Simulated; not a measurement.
Born–Oppenheimer molecular dynamics of a periodic cell of 25 atoms, Bi₈HCl₈O₈ (host BiClO, host structure P4/nmm, interstitial H), cell charge +1. It goes on from the last frame of an earlier run, with new velocities.

Method: DFT PBEsol, scalar-relativistic, plane waves, PAW. Settings: cutoff 420 eV, k mesh 1x1x1, fermi-dirac smearing 0.05 eV, no spin polarisation.

```yaml
ensemble: NVT, Langevin thermostat
time_step: 0.5 fs
steps_asked: 210
set_temperature: 1260 K
friction: 0.01 /fs
seed: 955146
```

Frames 1 fs apart, positions in Å, forces in eV/Å.

Velocities at 70.0 fs (Å/ps):

```
Bi -2.52 -1.06 0.28
Bi -1.14 0.64 -2.89
Cl 7.08 5.57 -0.69
Cl -0.31 -0.66 -3.25
O 7.32 -20.77 4.06
O -3.78 -1.27 2.08
Bi 3.37 1.03 -1.36
Bi -1.87 -1.76 0.58
Cl 0.18 0.46 6.59
Cl -6.77 1.84 -3.01
O -12.76 4.94 -2.23
O 3.51 -2.67 -4.62
Bi 1.10 -0.46 -0.36
Bi -1.90 -1.47 -0.56
Cl 5.37 0.88 0.79
Cl -8.59 -2.81 -7.61
O 8.73 1.96 -2.27
O -2.13 7.42 -9.61
Bi -2.19 -2.58 0.71
Bi -0.02 1.64 0.07
Cl 7.39 1.00 -4.08
Cl 12.02 3.51 -5.39
O 1.83 5.36 -3.84
O -0.83 5.22 -4.50
H -15.51 8.22 -29.52
```

```xyz
25
Lattice="7.7868 0.0000 0.0000 0.0000 7.7868 0.0000 0.0000 0.0000 7.4932" Properties=species:S:1:pos:R:3:forces:R:3 time_fs=70.0 energy_less_start_eV=1.524 T=857
Bi -0.103 1.924 6.422 -0.23 0.61 -0.54
Bi 1.935 -0.264 1.190 0.73 1.82 0.98
Cl 1.963 0.179 4.906 0.40 -0.38 -0.51
Cl 0.221 1.634 3.061 -0.19 0.72 -1.01
O -0.142 0.107 0.135 1.61 -0.49 -1.01
O 2.123 1.996 0.262 -1.20 -1.61 -1.77
Bi -0.076 5.958 6.147 -0.46 -1.08 0.16
Bi 1.750 3.777 1.224 1.53 1.03 0.94
Cl 2.224 4.156 4.652 -0.65 -0.23 0.65
Cl -0.009 5.893 2.496 0.13 0.02 0.46
O -0.159 4.037 0.023 2.16 -1.87 -1.13
O 1.832 5.867 -0.050 0.43 -0.86 -1.13
Bi 3.942 2.000 6.138 -0.22 0.33 1.59
Bi 5.817 -0.170 1.238 -1.48 0.53 1.19
Cl 6.050 -0.088 4.848 -0.38 0.43 0.32
Cl 3.866 1.938 3.014 -0.64 -0.72 -0.11
O 3.878 0.012 -0.031 0.08 -0.68 -0.55
O 5.706 1.980 0.092 0.92 -0.35 -1.09
Bi 3.847 5.796 6.096 0.35 -0.62 1.02
Bi 5.917 3.861 1.199 -2.43 0.36 1.81
Cl 5.989 3.972 4.468 0.09 -0.13 1.32
Cl 4.065 5.799 2.865 -0.31 0.59 -0.80
O 3.834 3.877 -0.013 0.42 0.98 -0.54
O 5.979 5.744 0.093 -1.10 1.13 -1.11
H 2.312 0.761 3.605 0.43 0.47 0.87
25
Lattice="7.7868 0.0000 0.0000 0.0000 7.7868 0.0000 0.0000 0.0000 7.4932" Properties=species:S:1:pos:R:3:forces:R:3 time_fs=71.0 energy_less_start_eV=1.521 T=824
Bi -0.106 1.923 6.422 -0.23 0.53 -0.51
Bi 1.935 -0.264 1.188 0.73 1.75 0.95
Cl 1.971 0.184 4.905 0.38 -0.36 -0.58
Cl 0.221 1.633 3.058 -0.16 0.71 -1.02
O -0.134 0.085 0.139 1.54 -0.26 -1.10
O 2.119 1.995 0.264 -1.18 -1.61 -1.78
Bi -0.073 5.959 6.146 -0.47 -1.06 0.15
Bi 1.748 3.775 1.225 1.50 1.07 0.91
Cl 2.224 4.156 4.658 -0.65 -0.24 0.60
Cl -0.016 5.895 2.493 0.16 0.00 0.47
O -0.171 4.041 0.021 2.33 -1.90 -1.15
O 1.836 5.865 -0.055 0.45 -0.83 -1.07
Bi 3.943 1.999 6.138 -0.23 0.33 1.56
Bi 5.815 -0.171 1.237 -1.45 0.52 1.17
Cl 6.055 -0.087 4.849 -0.39 0.46 0.31
Cl 3.858 1.936 3.007 -0.66 -0.70 -0.11
O 3.886 0.013 -0.034 -0.01 -0.66 -0.54
O 5.703 1.987 0.083 0.99 -0.41 -1.04
Bi 3.845 5.793 6.096 0.38 -0.59 1.02
Bi 5.917 3.863 1.199 -2.50 0.41 1.81
Cl 5.997 3.973 4.464 0.09 -0.16 1.31
Cl 4.076 5.803 2.859 -0.33 0.57 -0.78
O 3.835 3.883 -0.017 0.39 0.92 -0.51
O 5.978 5.749 0.088 -1.14 1.07 -1.06
H 2.297 0.775 3.581 0.44 0.46 0.98
25
Lattice="7.7868 0.0000 0.0000 0.0000 7.7868 0.0000 0.0000 0.0000 7.4932" Properties=species:S:1:pos:R:3:forces:R:3 time_fs=72.0 energy_less_start_eV=1.490 T=849
Bi -0.109 1.922 6.422 -0.22 0.46 -0.48
Bi 1.934 -0.263 1.186 0.74 1.67 0.91
Cl 1.978 0.191 4.904 0.34 -0.36 -0.57
Cl 0.220 1.632 3.056 -0.13 0.71 -1.02
O -0.126 0.063 0.140 1.45 -0.04 -1.15
O 2.114 1.994 0.264 -1.15 -1.60 -1.78
Bi -0.070 5.960 6.144 -0.47 -1.06 0.14
Bi 1.746 3.773 1.225 1.47 1.11 0.87
Cl 2.223 4.157 4.665 -0.64 -0.25 0.55
Cl -0.024 5.898 2.491 0.20 -0.02 0.48
O -0.180 4.044 0.018 2.47 -1.93 -1.17
O 1.842 5.861 -0.061 0.44 -0.79 -1.00
Bi 3.945 1.999 6.137 -0.24 0.33 1.53
Bi 5.813 -0.172 1.237 -1.40 0.50 1.13
Cl 6.061 -0.086 4.848 -0.39 0.48 0.31
Cl 3.850 1.933 3.001 -0.67 -0.68 -0.11
O 3.894 0.014 -0.036 -0.08 -0.64 -0.53
O 5.702 1.994 0.073 1.04 -0.48 -0.99
Bi 3.842 5.790 6.098 0.41 -0.56 1.03
Bi 5.917 3.865 1.199 -2.55 0.45 1.82
Cl 6.003 3.975 4.460 0.08 -0.19 1.31
Cl 4.087 5.807 2.853 -0.35 0.55 -0.76
O 3.835 3.889 -0.019 0.38 0.85 -0.49
O 5.979 5.753 0.084 -1.19 1.02 -1.02
H 2.286 0.797 3.573 0.45 0.45 0.98
25
Lattice="7.7868 0.0000 0.0000 0.0000 7.7868 0.0000 0.0000 0.0000 7.4932" Properties=species:S:1:pos:R:3:forces:R:3 time_fs=73.0 energy_less_start_eV=1.429 T=956
Bi -0.112 1.921 6.421 -0.20 0.39 -0.47
Bi 1.933 -0.262 1.184 0.75 1.59 0.87
Cl 1.985 0.197 4.902 0.29 -0.36 -0.53
Cl 0.219 1.632 3.053 -0.11 0.71 -1.03
O -0.115 0.041 0.139 1.33 0.16 -1.19
O 2.109 1.990 0.262 -1.12 -1.53 -1.76
Bi -0.067 5.960 6.143 -0.48 -1.05 0.13
Bi 1.745 3.770 1.225 1.46 1.11 0.82
Cl 2.222 4.157 4.673 -0.64 -0.26 0.49
Cl -0.032 5.902 2.489 0.24 -0.04 0.48
O -0.188 4.045 0.015 2.59 -1.93 -1.19
O 1.848 5.856 -0.068 0.44 -0.73 -0.91
Bi 3.946 1.999 6.136 -0.25 0.32 1.51
Bi 5.811 -0.173 1.237 -1.34 0.48 1.08
Cl 6.066 -0.084 4.847 -0.39 0.50 0.31
Cl 3.843 1.930 2.995 -0.69 -0.65 -0.10
O 3.901 0.017 -0.039 -0.15 -0.63 -0.52
O 5.702 2.000 0.062 1.08 -0.52 -0.92
Bi 3.840 5.787 6.098 0.45 -0.52 1.03
Bi 5.917 3.867 1.199 -2.59 0.50 1.81
Cl 6.008 3.977 4.455 0.07 -0.22 1.31
Cl 4.097 5.811 2.848 -0.36 0.54 -0.75
O 3.835 3.895 -0.021 0.36 0.77 -0.46
O 5.979 5.758 0.078 -1.23 0.95 -0.96
H 2.279 0.830 3.575 0.47 0.43 0.94
25
Lattice="7.7868 0.0000 0.0000 0.0000 7.7868 0.0000 0.0000 0.0000 7.4932" Properties=species:S:1:pos:R:3:forces:R:3 time_fs=74.0 energy_less_start_eV=1.343 T=1001
Bi -0.116 1.920 6.421 -0.16 0.32 -0.48
Bi 1.932 -0.260 1.181 0.77 1.51 0.85
Cl 1.993 0.203 4.898 0.23 -0.36 -0.46
Cl 0.218 1.632 3.049 -0.09 0.71 -1.04
O -0.103 0.019 0.139 1.19 0.35 -1.20
O 2.102 1.983 0.259 -1.09 -1.41 -1.72
Bi -0.063 5.961 6.141 -0.50 -1.04 0.12
Bi 1.743 3.768 1.224 1.45 1.08 0.76
Cl 2.221 4.159 4.681 -0.64 -0.28 0.42
Cl -0.041 5.906 2.487 0.28 -0.08 0.48
O -0.195 4.045 0.010 2.66 -1.91 -1.18
O 1.853 5.850 -0.074 0.44 -0.66 -0.82
Bi 3.948 1.998 6.136 -0.27 0.31 1.49
Bi 5.809 -0.174 1.236 -1.28 0.47 1.02
Cl 6.071 -0.082 4.845 -0.39 0.52 0.32
Cl 3.836 1.927 2.990 -0.69 -0.61 -0.10
O 3.909 0.020 -0.043 -0.20 -0.63 -0.50
O 5.702 2.006 0.050 1.12 -0.55 -0.84
Bi 3.837 5.784 6.099 0.49 -0.48 1.04
Bi 5.917 3.869 1.200 -2.61 0.55 1.77
Cl 6.013 3.978 4.449 0.06 -0.25 1.31
Cl 4.107 5.815 2.842 -0.37 0.53 -0.74
O 3.835 3.903 -0.020 0.34 0.66 -0.44
O 5.978 5.764 0.070 -1.24 0.85 -0.90
H 2.273 0.870 3.588 0.50 0.39 0.84
25
Lattice="7.7868 0.0000 0.0000 0.0000 7.7868 0.0000 0.0000 0.0000 7.4932" Properties=species:S:1:pos:R:3:forces:R:3 time_fs=75.0 energy_less_start_eV=1.235 T=1090
Bi -0.120 1.920 6.421 -0.12 0.27 -0.51
Bi 1.931 -0.259 1.179 0.79 1.45 0.83
Cl 2.002 0.208 4.895 0.17 -0.37 -0.36
Cl 0.217 1.632 3.045 -0.08 0.71 -1.05
O -0.091 -0.002 0.136 1.05 0.51 -1.20
O 2.095 1.974 0.255 -1.06 -1.25 -1.66
Bi -0.060 5.961 6.139 -0.52 -1.03 0.10
Bi 1.742 3.766 1.223 1.45 1.02 0.68
Cl 2.221 4.159 4.689 -0.64 -0.30 0.36
Cl -0.051 5.909 2.483 0.31 -0.11 0.49
O -0.198 4.043 0.003 2.66 -1.88 -1.13
O 1.858 5.844 -0.082 0.45 -0.60 -0.74
Bi 3.949 1.998 6.136 -0.29 0.30 1.46
Bi 5.807 -0.174 1.236 -1.21 0.46 0.96
Cl 6.076 -0.080 4.842 -0.40 0.53 0.32
Cl 3.828 1.922 2.985 -0.69 -0.55 -0.09
O 3.918 0.024 -0.049 -0.28 -0.64 -0.48
O 5.702 2.012 0.037 1.15 -0.56 -0.74
Bi 3.834 5.780 6.100 0.54 -0.43 1.04
Bi 5.917 3.872 1.200 -2.59 0.60 1.70
Cl 6.018 3.978 4.443 0.06 -0.27 1.31
Cl 4.117 5.819 2.836 -0.37 0.51 -0.73
O 3.836 3.911 -0.018 0.32 0.56 -0.42
O 5.975 5.771 0.062 -1.23 0.73 -0.83
H 2.271 0.914 3.610 0.54 0.35 0.69
25
Lattice="7.7868 0.0000 0.0000 0.0000 7.7868 0.0000 0.0000 0.0000 7.4932" Properties=species:S:1:pos:R:3:forces:R:3 time_fs=76.0 energy_less_start_eV=1.125 T=1134
Bi -0.124 1.919 6.421 -0.07 0.22 -0.55
Bi 1.930 -0.258 1.175 0.82 1.40 0.83
Cl 2.011 0.215 4.891 0.09 -0.40 -0.23
Cl 0.217 1.633 3.041 -0.07 0.71 -1.06
O -0.080 -0.021 0.136 0.91 0.66 -1.20
O 2.090 1.966 0.250 -1.03 -1.11 -1.61
Bi -0.056 5.961 6.138 -0.54 -1.03 0.08
Bi 1.741 3.764 1.223 1.45 0.95 0.61
Cl 2.220 4.157 4.698 -0.64 -0.31 0.30
Cl -0.060 5.911 2.479 0.35 -0.15 0.49
O -0.198 4.039 -0.006 2.61 -1.83 -1.05
O 1.863 5.838 -0.091 0.45 -0.51 -0.64
Bi 3.951 1.998 6.136 -0.32 0.28 1.44
Bi 5.806 -0.175 1.235 -1.15 0.45 0.91
Cl 6.081 -0.076 4.838 -0.40 0.54 0.33
Cl 3.820 1.915 2.979 -0.68 -0.49 -0.08
O 3.929 0.029 -0.053 -0.36 -0.66 -0.47
O 5.701 2.016 0.025 1.19 -0.56 -0.63
Bi 3.832 5.777 6.100 0.59 -0.39 1.05
Bi 5.918 3.874 1.201 -2.54 0.65 1.61
Cl 6.022 3.979 4.438 0.05 -0.29 1.31
Cl 4.127 5.823 2.830 -0.38 0.49 -0.72
O 3.838 3.919 -0.015 0.30 0.46 -0.40
O 5.973 5.777 0.053 -1.22 0.62 -0.76
H 2.274 0.964 3.643 0.58 0.30 0.49
25
Lattice="7.7868 0.0000 0.0000 0.0000 7.7868 0.0000 0.0000 0.0000 7.4932" Properties=species:S:1:pos:R:3:forces:R:3 time_fs=77.0 energy_less_start_eV=1.012 T=1164
Bi -0.129 1.918 6.421 0.00 0.17 -0.60
Bi 1.930 -0.257 1.172 0.84 1.37 0.81
Cl 2.019 0.222 4.887 0.03 -0.43 -0.11
Cl 0.218 1.635 3.038 -0.08 0.71 -1.08
O -0.070 -0.038 0.134 0.79 0.78 -1.19
O 2.084 1.959 0.243 -0.99 -0.97 -1.53
Bi -0.052 5.961 6.136 -0.58 -1.03 0.05
Bi 1.740 3.761 1.223 1.45 0.86 0.52
Cl 2.219 4.156 4.708 -0.64 -0.33 0.23
Cl -0.068 5.914 2.475 0.39 -0.18 0.48
O -0.196 4.031 -0.016 2.51 -1.74 -0.94
O 1.866 5.831 -0.100 0.46 -0.43 -0.55
Bi 3.954 1.998 6.136 -0.35 0.27 1.42
Bi 5.805 -0.175 1.235 -1.10 0.43 0.84
Cl 6.086 -0.074 4.835 -0.40 0.54 0.32
Cl 3.814 1.910 2.973 -0.66 -0.42 -0.07
O 3.940 0.035 -0.059 -0.44 -0.69 -0.44
O 5.700 2.020 0.011 1.22 -0.53 -0.51
Bi 3.829 5.773 6.100 0.64 -0.34 1.05
Bi 5.918 3.876 1.202 -2.46 0.69 1.48
Cl 6.027 3.980 4.434 0.04 -0.31 1.30
Cl 4.137 5.827 2.825 -0.39 0.47 -0.72
O 3.837 3.928 -0.011 0.30 0.36 -0.39
O 5.971 5.782 0.042 -1.18 0.50 -0.68
H 2.287 1.016 3.682 0.62 0.25 0.28
25
Lattice="7.7868 0.0000 0.0000 0.0000 7.7868 0.0000 0.0000 0.0000 7.4932" Properties=species:S:1:pos:R:3:forces:R:3 time_fs=78.0 energy_less_start_eV=0.899 T=1215
Bi -0.134 1.917 6.420 0.07 0.13 -0.67
Bi 1.930 -0.256 1.169 0.87 1.33 0.79
Cl 2.027 0.231 4.884 -0.03 -0.45 -0.02
Cl 0.219 1.637 3.034 -0.10 0.72 -1.10
O -0.059 -0.054 0.132 0.65 0.89 -1.15
O 2.080 1.950 0.234 -0.96 -0.81 -1.44
Bi -0.048 5.960 6.134 -0.60 -1.03 0.02
Bi 1.740 3.759 1.222 1.44 0.77 0.42
Cl 2.219 4.155 4.716 -0.65 -0.35 0.16
Cl -0.076 5.915 2.470 0.41 -0.23 0.48
O -0.191 4.022 -0.029 2.35 -1.65 -0.79
O 1.871 5.824 -0.110 0.46 -0.34 -0.44
Bi 3.955 1.998 6.137 -0.39 0.24 1.40
Bi 5.804 -0.175 1.236 -1.04 0.41 0.76
Cl 6.091 -0.073 4.833 -0.41 0.55 0.31
Cl 3.809 1.904 2.968 -0.66 -0.36 -0.04
O 3.950 0.042 -0.067 -0.51 -0.73 -0.40
O 5.698 2.022 -0.002 1.26 -0.49 -0.37
Bi 3.827 5.770 6.100 0.69 -0.28 1.05
Bi 5.918 3.879 1.203 -2.35 0.73 1.32
Cl 6.031 3.981 4.430 0.04 -0.33 1.29
Cl 4.147 5.830 2.820 -0.39 0.46 -0.72
O 3.837 3.938 -0.008 0.31 0.25 -0.36
O 5.967 5.788 0.029 -1.14 0.37 -0.59
H 2.310 1.074 3.720 0.67 0.19 0.09
```

Of the whole run (105 fs, mean temperature of the second half 998 K): The mean temperature of the second half is 21 % below the set value. A run of 0.1 ps of so small a system gives no equilibrium averages. Limits of this set-up: coarse k mesh, charged cell in a uniform background, uncorrected.

The run took 12 min on 1 thread of Arm Neoverse V2 (shared host), peak memory 0.63 GiB.
